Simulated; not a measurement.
# C3H11Al: the cost of one run

The runs use an electronic-structure code, Gaussian basis; PBE0-D4, def2-SVP first, then def2-TZVP.

152 further runs of the same task are left out: 152 set aside as unsound or not needed. Runs told in other sessions of the task aren't counted.

### Step 1. Starting geometry

The guess: 15 atoms, charge 0, spin multiplicity 1.

Atoms are counted from 1 here; the program's logs count them from 0.

Bond lengths: Al1–H2 1.965 Å, Al1–C3 1.982 Å, Al1–C4 1.982 Å, Al1–H5 1.679 Å, Al1–C6 2.090 Å, C3–H7 1.095 Å, C3–H8 1.096 Å, C3–H9 1.096 Å, C4–H10 1.095 Å, C4–H11 1.096 Å, C4–H12 1.096 Å, C6–H13 1.093 Å, C6–H14 1.108 Å, C6–H15 1.093 Å. Angles: H2–Al1–C3 106.7°, H2–Al1–C4 107.1°, H2–Al1–H5 33.1°, H2–Al1–C6 83.4°, C3–Al1–C4 126.0°, C3–Al1–H5 115.4°, C3–Al1–C6 112.2°, C4–Al1–H5 116.0°, C4–Al1–C6 112.5°, H5–Al1–C6 50.3°, Al1–C3–H7 113.9°, Al1–C3–H8 113.2°, Al1–C3–H9 110.8°, H7–C3–H8 106.2°, H7–C3–H9 106.4°, H8–C3–H9 105.8°, Al1–C4–H10 113.7°, Al1–C4–H11 113.1° and more.

Coordinates:

```xyz
15

Al    0.1567   -0.1338   -0.1969
H     1.5750    1.0765   -0.8158
C     1.0469   -1.5730    0.8343
C    -1.0916   -0.3904   -1.7144
H     0.8636    1.3837   -0.0729
C    -0.3725    1.4906    1.0077
H     1.0575   -2.5422    0.3246
H     0.5889   -1.7473    1.8141
H     2.0941   -1.3181    1.0346
H    -1.0866   -1.4068   -2.1224
H    -2.1329   -0.1681   -1.4564
H    -0.8404    0.2774   -2.5467
H    -0.8586    2.3873    0.6149
H    -1.2006    0.8718    1.4072
H     0.2006    1.7923    1.8881
```

Distances that are to change: Al1–C6 2.09 Å, H2–H5 1.07 Å, Al1–H2 1.96 Å, H5–C6 1.65 Å.

### Step 2. Constrained relaxation of the guess

Contents of hold/in.yaml:

```yaml
crystal:
  periodic: [false, false, false]
  atoms:
    - {symbol: Al, position_ang: [0.156700, -0.133800, -0.196900]}
    - {symbol: H, position_ang: [1.575000, 1.076500, -0.815800]}
    - {symbol: C, position_ang: [1.046900, -1.573000, 0.834300]}
    - {symbol: C, position_ang: [-1.091600, -0.390400, -1.714400]}
    - {symbol: H, position_ang: [0.863600, 1.383700, -0.072900]}
    - {symbol: C, position_ang: [-0.372500, 1.490600, 1.007700]}
    - {symbol: H, position_ang: [1.057500, -2.542200, 0.324600]}
    - {symbol: H, position_ang: [0.588900, -1.747300, 1.814100]}
    - {symbol: H, position_ang: [2.094100, -1.318100, 1.034600]}
    - {symbol: H, position_ang: [-1.086600, -1.406800, -2.122400]}
    - {symbol: H, position_ang: [-2.132900, -0.168100, -1.456400]}
    - {symbol: H, position_ang: [-0.840400, 0.277400, -2.546700]}
    - {symbol: H, position_ang: [-0.858600, 2.387300, 0.614900]}
    - {symbol: H, position_ang: [-1.200600, 0.871800, 1.407200]}
    - {symbol: H, position_ang: [0.200600, 1.792300, 1.888100]}
basis:
  gaussian: {orbitals: def2-SVP}
hamiltonian: {xc: pbe0, dispersion: d4}
relax: {f_tol: 0.04, max_steps: 150, escape_saddle: false, constraints: [{distance: [0, 5]}, {distance: [1, 4]}, {distance: [0, 1]}, {distance: [4, 5]}]}
```

Started as:

```console
dft run in.yaml --threads 8 --pin off --events-out ev --progress --plain --max-ram 19148MiB
```

**Question.** How long does this run take on 8 threads of Intel Xeon Platinum 8375C at 2.90GHz, shared host?

About 9 s.
